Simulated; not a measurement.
Working through vertical energies of changing the electron count of CH5B2ClTe, SMILES CB(Cl)B[TeH]

With the Python package of the program (0.2.0).

Run as a notebook:

**Cell 1**
```python
import dft


def total_energy(molecule, charge=0, unpaired=0):
    calc = molecule.calculation().basis(gaussian="def2-SVPD").functional("b3lyp")
    if charge:
        calc = calc.charge(charge)
    if unpaired:
        calc = calc.spin("collinear", total=unpaired)
    return calc.run().report["free_energy_ev"]
```

**Cell 2**
```python
geometry_ang = [
    ("C", (-0.1315, -1.3553, -0.5616)),
    ("B", (0.165, -0.4989, 0.7454)),
    ("Cl", (0.842, -1.3705, 2.1939)),
    ("B", (-0.015, 1.1537, 0.8254)),
    ("Te", (-0.9246, 2.25, -0.9094)),
    ("H", (0.0648, -2.3674, -0.4332)),
    ("H", (0.4377, -0.9097, -1.4201)),
    ("H", (-1.2237, -1.1942, -0.8039)),
    ("H", (0.1912, 1.7445, 1.8595)),
    ("H", (0.6773, 2.4966, -1.4929)),
]
ch5b2clte = dft.Crystal.molecule()
for symbol, xyz in geometry_ang:
    ch5b2clte = ch5b2clte.atom(symbol, xyz)
```

**Cell 3**
```python
# total-energy differences at one geometry
parent = total_energy(ch5b2clte, 0, 0)
cation = total_energy(ch5b2clte, 1, 1)
print(f"E(N)   = {parent:.5f} eV")
print(f"E(N-1) = {cation:.5f} eV  (1 unpaired)")
print(f"vertical ionisation energy {cation - parent:.3f} eV")
anion = total_energy(ch5b2clte, -1, 1)
print(f"E(N+1) = {anion:.5f} eV  (1 unpaired)")
print(f"vertical electron affinity {parent - anion:.3f} eV" + ("" if anion < parent else " (unbound in this basis)"))
print(f"fundamental gap IP - EA = {cation + anion - 2 * parent:.3f} eV")
```
Output:
```text
E(N)   = -22284.38796 eV
E(N-1) = -22276.13146 eV  (1 unpaired)
vertical ionisation energy 8.256 eV
E(N+1) = -22286.53753 eV  (1 unpaired)
vertical electron affinity 2.150 eV
fundamental gap IP - EA = 6.107 eV
```

At this unrelaxed geometry removing an electron costs 8.26 eV and adding one releases 2.15 eV.

Notes:
- Total energies depend on the basis set; only differences at equal settings carry meaning.
- The geometry is a force-field or estimated start, not a minimum of this method, and the basis set is short of its limit. All parts are taken at fixed geometry, without zero-point energy. At an unrelaxed start these energies can be a whole eV from those at the minimum, and a small affinity can change sign.
- def2 sets replace the cores of elements past krypton by effective core potentials.
- b3lyp holds the VWN-RPA fit, as in Gaussian; the form of ORCA and Turbomole is b3lyp5.
- Timing: 70 s on 1 thread of Arm Neoverse V1 (shared host), peak memory 0.62 GiB.
